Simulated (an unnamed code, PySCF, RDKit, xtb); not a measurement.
# Which structure has the formula C3HNNa?, part 2 of 3

Only the formula C3HNNa is given (odd number of electrons). Aim: find the structure of lowest free energy at 298.15 K, then its properties.

xtb, the unnamed code and PySCF; isolated molecules. Earlier steps stand in the parts before.

## (6) Relaxing the best candidates

6 candidates are relaxed at B3LYP-D3(BJ)/6-311G** (chosen among the lowest in one piece). The first, c708a:

Contents of input.yaml:

```yaml
crystal:
  periodic: [false, false, false]
  atoms:
    - symbol: C
      position_ang: [-2.280940, -2.072904, 2.340496]
    - symbol: C
      position_ang: [-1.447979, -3.009804, 2.273425]
    - symbol: C
      position_ang: [-0.299394, -3.426350, 1.727256]
    - symbol: "N"
      position_ang: [0.703618, -3.603783, 1.153691]
    - symbol: Na
      position_ang: [-0.464482, -1.260487, 0.715628]
    - symbol: H
      position_ang: [-3.195899, -1.949187, 2.883496]
basis:
  gaussian:
    orbitals: 6-311G_st__st_-spherical.json
hamiltonian:
  xc: {name: B3LYP}
  dispersion: d3bj
relax:
  f_tol: 0.003
magnetization:
  spin_polarized: true
  initial_magnetization: 1
```

The basis set 6-311G** is read from a file made from the Basis Set Exchange's data (not shown).

Started as:

```console
$ dft run input.yaml --threads 2 --pin off --max-ram 4350MiB --events-out events.jsonl --progress --plain --runs-dir runs
```

Log:

```text
Warning: RAYON_NUM_THREADS=2 ignored (pool sized by the plan → 2); use --threads N
The last accepted step is kept in runs//last_step.txt (removed where the run ends without a failure and the disk answers)
Functional definition: B3LYP
  name "B3LYP"
  parameter a0 = 0.2
  parameter ax = 0.72
  parameter ac = 0.81
  exchange = (1 - a0 - ax)*slater_x + ax*b88_x + a0*exact_x
  correlation = (1 - ac)*vwn_rpa_c + ac*lyp_c
892 factors; their error is unknown
mean field evaluation 1: about -9024.8426 eV, gradient 3.8e1 eV
mean field evaluation 2: about -9017.0741 eV, gradient 5.0e1 eV
mean field evaluation 4: about -9031.5456 eV, gradient 7.6e0 eV
mean field evaluation 8: about -9031.8665 eV, gradient 2.3e-1 eV
mean field evaluation 16: about -9031.8485 eV, gradient 1.1e-3 eV
mean field -9031.84850395 eV, -331.9143105133 hartree, gradient 9.0e-5 eV, S^2 0.753216; 0 other end points of the search recorded, 0 dependent functions left out
the calculation of the forces begins
reference -9031.84881064 eV, -331.9143217839 hartree; 19, 18 occupied and 85, 86 virtual orbitals, 892 factors
relax step   1: F+E_penalty+E_count = -9032.08982293 eV  Δ(F+E_penalty+E_count) = +0.000e0 eV  max|allowed force component| = 1.322e0 eV/Å  Δτ_max = 0.0000 Å  (38 SCF iters, accepted)
these checks for a lower state are left out or cut short: starts, cluster_reference, orbital_swaps, neighbouring_geometries, increment
892 factors; their error is unknown
mean field -9031.89452618 eV, -331.9160017993 hartree, gradient 1.3e-5 eV, S^2 0.753623; 0 other end points of the search recorded, 0 dependent functions left out
the calculation of the forces begins
reference -9031.89483586 eV, -331.9160131795 hartree; 19, 18 occupied and 85, 86 virtual orbitals, 892 factors
relax step   2: F+E_penalty+E_count = -9032.13563922 eV  Δ(F+E_penalty+E_count) = -4.582e-2 eV  max|allowed force component| = 5.418e-1 eV/Å  Δτ_max = 0.0440 Å  (42 SCF iters, accepted)
these checks for a lower state are left out or cut short: starts, cluster_reference, orbital_swaps, neighbouring_geometries, increment
892 factors; their error is unknown
mean field evaluation 32: about -9031.9097 eV, gradient 6.1e-5 eV
mean field -9031.90973749 eV, -331.9165608043 hartree, gradient 8.8e-5 eV, S^2 0.753907; 0 other end points of the search recorded, 0 dependent functions left out
the calculation of the forces begins
reference -9031.91004942 eV, -331.9165722676 hartree; 19, 18 occupied and 85, 86 virtual orbitals, 892 factors
relax step   3: F+E_penalty+E_count = -9032.15172887 eV  Δ(F+E_penalty+E_count) = -1.609e-2 eV  max|allowed force component| = 3.728e-1 eV/Å  Δτ_max = 0.0708 Å  (38 SCF iters, accepted)
[... from here on, the SCF cycles and remarks between the steps are left out ...]
relax step   4: F+E_penalty+E_count = -9032.15962652 eV  Δ(F+E_penalty+E_count) = -7.898e-3 eV  max|allowed force component| = 3.330e-1 eV/Å  Δτ_max = 0.0513 Å  (42 SCF iters, accepted)
relax step   5: F+E_penalty+E_count = -9032.16243592 eV  Δ(F+E_penalty+E_count) = -2.809e-3 eV  max|allowed force component| = 6.745e-1 eV/Å  Δτ_max = 0.0184 Å  (39 SCF iters, accepted)
relax step   6: F+E_penalty+E_count = -9032.16722665 eV  Δ(F+E_penalty+E_count) = -4.791e-3 eV  max|allowed force component| = 3.541e-1 eV/Å  Δτ_max = 0.0473 Å  (42 SCF iters, accepted)
relax step   7: F+E_penalty+E_count = -9032.17058718 eV  Δ(F+E_penalty+E_count) = -3.361e-3 eV  max|allowed force component| = 2.174e-1 eV/Å  Δτ_max = 0.0530 Å  (43 SCF iters, accepted)
relax step   8: F+E_penalty+E_count = -9032.17265574 eV  Δ(F+E_penalty+E_count) = -2.069e-3 eV  max|allowed force component| = 1.086e-1 eV/Å  Δτ_max = 0.0498 Å  (42 SCF iters, accepted)
relax step   9: F+E_penalty+E_count = -9032.17405218 eV  Δ(F+E_penalty+E_count) = -1.396e-3 eV  max|allowed force component| = 2.684e-2 eV/Å  Δτ_max = 0.0179 Å  (38 SCF iters, accepted)
relax step  10: F+E_penalty+E_count = -9032.17407989 eV  Δ(F+E_penalty+E_count) = -2.771e-5 eV  max|allowed force component| = 8.195e-3 eV/Å  Δτ_max = 0.0014 Å  (29 SCF iters, accepted)
relax step  11: F+E_penalty+E_count = -9032.17408234 eV  Δ(F+E_penalty+E_count) = -2.446e-6 eV  max|allowed force component| = 3.523e-3 eV/Å  Δτ_max = 0.0020 Å  (31 SCF iters, accepted)
these checks for a lower state are left out or cut short: starts, cluster_reference, orbital_swaps, neighbouring_geometries, increment
892 factors; their error is unknown
mean field -9031.93107413 eV, -331.9173449115 hartree, gradient 1.6e-5 eV, S^2 0.753795; 0 other end points of the search recorded, 0 dependent functions left out
the calculation of the forces begins
reference -9031.93139078 eV, -331.9173565482 hartree; 19, 18 occupied and 85, 86 virtual orbitals, 892 factors
relax step  12: F+E_penalty+E_count = -9032.17408551 eV  Δ(F+E_penalty+E_count) = -3.170e-6 eV  max|allowed force component| = 1.177e-3 eV/Å  Δτ_max = 0.0010 Å  (29 SCF iters, accepted)
892 factors; their error is unknown
mean field evaluation 96: about -9031.9310 eV, gradient 7.3e-2 eV
mean field -9031.93107413 eV, -331.9173449115 hartree, gradient 1.6e-5 eV, S^2 0.753795; 1 other end points of the search recorded, 0 dependent functions left out
the calculation of the forces begins
reference -9031.93139078 eV, -331.9173565482 hartree; 19, 18 occupied and 85, 86 virtual orbitals, 892 factors
Total energy: -9032.17440216 eV, -331.9262870517 hartree
Atom 0 at    -2.236061    -2.057990     2.303392 Å, force     0.000505     0.000441    -0.001177 eV/Å
Atom 1 at    -1.455611    -3.087409     2.318449 Å, force    -0.000561    -0.000318     0.000765 eV/Å
Atom 2 at    -0.277741    -3.444186     1.722079 Å, force    -0.000093    -0.000329     0.000237 eV/Å
Atom 3 at     0.732118    -3.649461     1.158648 Å, force     0.000213     0.000671    -0.000534 eV/Å
Atom 4 at    -0.579643    -1.188138     0.754353 Å, force     0.000258    -0.000383     0.000161 eV/Å
Atom 5 at    -3.168138    -1.895330     2.837071 Å, force    -0.000321    -0.000082     0.000548 eV/Å
Dipole moment:    -0.020548     1.087557    -0.549531 e Å
```

Wall time 43 s (2 threads of Arm Neoverse V1, shared host).

Energy change by step (eV): 0.0000, -0.0458, -0.0619, -0.0698, -0.0726, -0.0774, -0.0808, -0.0828, -0.0842, -0.0843, -0.0843, -0.0843.

After the run. Bond lengths: C1–C2 1.292 Å, C2–C3 1.368 Å, C3–N4 1.174 Å, C1–Na5 2.429 Å, C3–Na5 2.473 Å, C1–H6 1.086 Å. Angles: C1–C2–C3 136.3°, C2–C1–Na5 83.2°, C2–C3–N4 174.5°, C2–C3–Na5 80.1°, N4–C3–Na5 94.4°, C1–Na5–C3 60.5°, C2–C1–H6 129.2°, Na5–C1–H6 147.7°.

## (7) Ranking at B3LYP-D3(BJ)/6-311G**

```
label     spin  r2SCAN-D4/def2-SVP (kcal/mol)  B3LYP-D3(BJ)/6-311G**, relaxed (kcal/mol)  time                                 note
c647b  doublet                            9.4                                        0.0  62 s                same minimum as c708a
c708a  doublet                            0.0                                        0.0  43 s  rearranged to [N][C]1[C][CH][Na]1 ‡
c745b  doublet                            2.1                                        1.0  88 s                                     
c695b  doublet                            8.6                                        7.6  29 s                                     
c327b  doublet                           19.1                                        7.6  49 s                same minimum as c695b
c002a  doublet                           12.5                                       10.3  67 s
```

‡ marks the bonded skeleton alone, with all bonds drawn single: no Lewis structure was assigned that passes a check against the bond lengths.

c647b: Bond lengths: C1–C2 1.368 Å, C2–C3 1.292 Å, C1–N4 1.174 Å, C1–Na5 2.473 Å, C3–Na5 2.429 Å, C3–H6 1.086 Å. Angles: C1–C2–C3 136.3°, C2–C1–N4 174.4°, C2–C1–Na5 80.1°, N4–C1–Na5 94.3°, C2–C3–Na5 83.2°, C1–Na5–C3 60.5°, C2–C3–H6 129.2°, Na5–C3–H6 147.7°.

c708a: Bond lengths: C1–C2 1.292 Å, C2–C3 1.368 Å, C3–N4 1.174 Å, C1–Na5 2.429 Å, C3–Na5 2.473 Å, C1–H6 1.086 Å. Angles: C1–C2–C3 136.3°, C2–C1–Na5 83.2°, C2–C3–N4 174.5°, C2–C3–Na5 80.1°, N4–C3–Na5 94.4°, C1–Na5–C3 60.5°, C2–C1–H6 129.2°, Na5–C1–H6 147.7°.

c745b: Bond lengths: C1–C2 1.215 Å, C2–C3 1.352 Å, C3–N4 1.173 Å, N4–Na5 2.351 Å, C1–H6 1.062 Å. Angles: C1–C2–C3 179.1°, C2–C3–N4 178.3°, C3–N4–Na5 144.8°, C2–C1–H6 179.2°.

c695b: Bond lengths: C1–C2 1.433 Å, C2–C3 1.349 Å, C1–N4 1.167 Å, C1–Na5 2.584 Å, C3–Na5 2.394 Å, N4–Na5 2.521 Å, C2–H6 1.091 Å. Some angles: C1–C2–C3 111.1°, C2–C1–N4 165.5°, C2–C1–Na5 91.7°, N4–C1–Na5 73.8°, C2–C3–Na5 102.5°, C1–N4–Na5 79.8°, C1–Na5–C3 54.7°, C1–Na5–N4 26.4°, C3–Na5–N4 81.1°, C1–C2–H6 120.1°.

## (8) Vibrations and thermal terms

The lowest few in one piece go on as finalists (c002a drops out). Harmonic vibrations at B3LYP-D3(BJ)/6-311G** test each finalist and give the zero-point energy and the thermal terms. The first, c708a:

Contents of input.yaml:

```yaml
crystal:
  periodic: [false, false, false]
  atoms:
    - {symbol: C, position_ang: [-2.236061, -2.057990, 2.303392]}
    - {symbol: C, position_ang: [-1.455611, -3.087409, 2.318449]}
    - {symbol: C, position_ang: [-0.277741, -3.444186, 1.722079]}
    - {symbol: "N", position_ang: [0.732118, -3.649461, 1.158648]}
    - {symbol: Na, position_ang: [-0.579643, -1.188138, 0.754353]}
    - {symbol: H, position_ang: [-3.168138, -1.895330, 2.837071]}
basis:
  gaussian:
    orbitals: 6-311G_st__st_-spherical.json
magnetization:
  spin_polarized: true
  initial_magnetization: 1
hamiltonian:
  xc: {name: B3LYP}
  dispersion: d3bj
scf:
  lower_state_search: off
phonons: {}
```

The basis set 6-311G** is read from a file made from the Basis Set Exchange's data (not shown).

Started as:

```console
$ dft run input.yaml --threads 2 --pin off --max-ram 4350MiB --events-out events.jsonl --progress --plain --runs-dir runs
```

Log (excerpt; [...] marks lines left out):

```text
Warning: RAYON_NUM_THREADS=2 ignored (pool sized by the plan → 2); use --threads N
[... 2 set-up lines as earlier in the session ...]
[...]
892 factors; their error is unknown
[...]
mean field -9031.93107407 eV, -331.9173449094 hartree, gradient 7.3e-6 eV, S^2 0.753795; 0 other end points of the search recorded, 0 dependent functions left out
[...]
reference -9031.93139104 eV, -331.9173565578 hartree; 19, 18 occupied and 85, 86 virtual orbitals, 892 factors
[...]
Atom 4 at    -0.579643    -1.188138     0.754353 Å, force     0.000250    -0.000386     0.000168 eV/Å
Atom 5 at    -3.168138    -1.895330     2.837071 Å, force    -0.000320    -0.000082     0.000546 eV/Å
Dipole moment:    -0.020548     1.087559    -0.549532 e Å
Vibrations: 113.11 206.45 248.84 320.02 451.75 557.96 684.50 854.24 940.44 1757.93 2171.43 3133.90 cm⁻¹, zero-point energy 0.709225 eV
Checks for a lower state left out: stability, starts, cluster_reference, orbital_swaps, neighbouring_geometries, increment
```

Wall time 68 s (2 threads of Arm Neoverse V1, shared host).

## (9) Thermal terms of the finalists

At 298.15 K and 1 atm, ideal gas, rigid rotor and harmonic oscillator:

```
label                   SMILES     spin  point group  lowest mode (cm⁻¹)  zero-point (kcal/mol)  G − E (kcal/mol)
c708a    [N][C]1[C][CH][Na]1 ‡  doublet           Cs                 113                   16.4              -2.2
c745b      [CH][C][C][N][Na] ‡  doublet           Cs                  63                   16.5              -2.4
c695b  [C]1[CH][C]2[N][Na]12 ‡  doublet           Cs                 153                   16.6              -1.8
```

‡ marks the bonded skeleton alone, with all bonds drawn single: no Lewis structure was assigned that passes a check against the bond lengths.

## (10) The final energy

Single points at CCSD(T)/def2-SVP + MP2/def2-TZVPP - MP2/def2-SVP on the refined geometries decide the order.

c708a, CCSD(T)/def2-SVP:

Changes to input.yaml since step 8:

```diff
@@ -10,12 +10,5 @@
 basis:
-  gaussian:
-    orbitals: 6-311G_st__st_-spherical.json
-magnetization:
-  spin_polarized: true
-  initial_magnetization: 1
-hamiltonian:
-  xc: {name: B3LYP}
-  dispersion: d3bj
-scf:
-  lower_state_search: off
-phonons: {}
+  gaussian: {orbitals: def2-SVP}
+correlation: {method: ccsd_t, frozen_orbitals: {Na: 1, H: 0, C: 1, "N": 1}}
+scf: {omitted_lower_state_checks: [cluster_reference]}
+magnetization: {spin_polarized: true, initial_magnetization: 1}
```

Started as:

```console
$ dft run input.yaml --threads 2 --pin off --max-ram 4350MiB --events-out events.jsonl --progress --plain --runs-dir runs
```

Log (excerpt; [...] marks lines left out):

```text
Warning: RAYON_NUM_THREADS=2 ignored (pool sized by the plan → 2); use --threads N
Functional definition: HF
  name "HF"
[...]
768 factors; integrals over basis functions are off by at most 1.0e-3 eV
[...]
mean field -8985.28458356 eV, -330.2031180013 hartree, gradient 5.2e-6 eV, S^2 1.049055; 4 other end points of the search recorded, 0 dependent functions left out
5 core orbitals not correlated: weight in the atoms' cores, before any rotation towards them, 1.000 or more for the frozen orbitals, at most 0.000 for the correlated occupied ones
reference -8985.28458356 eV, -330.2031180013 hartree; 14, 13 occupied and 57, 58 virtual orbitals, 768 factors
second order -13.78808332 eV of doubles, -0.00000000 eV of singles
cycle   1  -13.81304071 eV  change   -2.5e-2 eV  update   1.4e-1
[...]
cycle  13  -14.81374979 eV  change   -3.3e-5 eV  update   3.2e-5
perturbative correction -0.73864181 eV, -0.0271445859 hartree
Total energy: -9000.83697516 eV, -330.7746578508 hartree
Checks for a lower state left out: cluster_reference
```

Run time: 12 s. Hardware: 2 threads of Arm Neoverse V1, shared host.

## (11) c708a at MP2/def2-TZVPP

Contents of input.yaml:

```yaml
crystal:
  periodic: [false, false, false]
  atoms:
    - symbol: C
      position_ang: [-2.236061, -2.057990, 2.303392]
    - symbol: C
      position_ang: [-1.455611, -3.087409, 2.318449]
    - symbol: C
      position_ang: [-0.277741, -3.444186, 1.722079]
    - symbol: "N"
      position_ang: [0.732118, -3.649461, 1.158648]
    - symbol: Na
      position_ang: [-0.579643, -1.188138, 0.754353]
    - symbol: H
      position_ang: [-3.168138, -1.895330, 2.837071]
basis:
  gaussian:
    orbitals: def2-TZVPP
magnetization:
  spin_polarized: true
  initial_magnetization: 1
correlation:
  method: mp2
  frozen_orbitals: {Na: 1, H: 0, C: 1, "N": 1}
```

Started as:

```console
$ dft run input.yaml --threads 2 --pin off --max-ram 4350MiB --events-out events.jsonl --progress --plain --runs-dir runs
```

Log (excerpt; [...] marks lines left out):

```text
Warning: RAYON_NUM_THREADS=2 ignored (pool sized by the plan → 2); use --threads N
[... 2 set-up lines as earlier in the session ...]
[...]
1147 factors; integrals over basis functions are off by at most 8.1e-4 eV
[...]
mean field -8992.21558910 eV, -330.4578277569 hartree, gradient 1.6e-6 eV, S^2 1.036636; 4 other end points of the search recorded, 0 dependent functions left out
5 core orbitals not correlated: weight in the atoms' cores, before any rotation towards them, 1.000 or more for the frozen orbitals, at most 0.000 for the correlated occupied ones
reference -8992.21558910 eV, -330.4578277569 hartree; 14, 13 occupied and 151, 152 virtual orbitals, 1147 factors
second order -21.29796854 eV of doubles, -0.00000000 eV of singles
Total energy: -9013.51355764 eV, -331.2405136645 hartree
```

Wall time 7.8 s (2 threads of Arm Neoverse V1, shared host).

(Continued in part 3 of 3.)
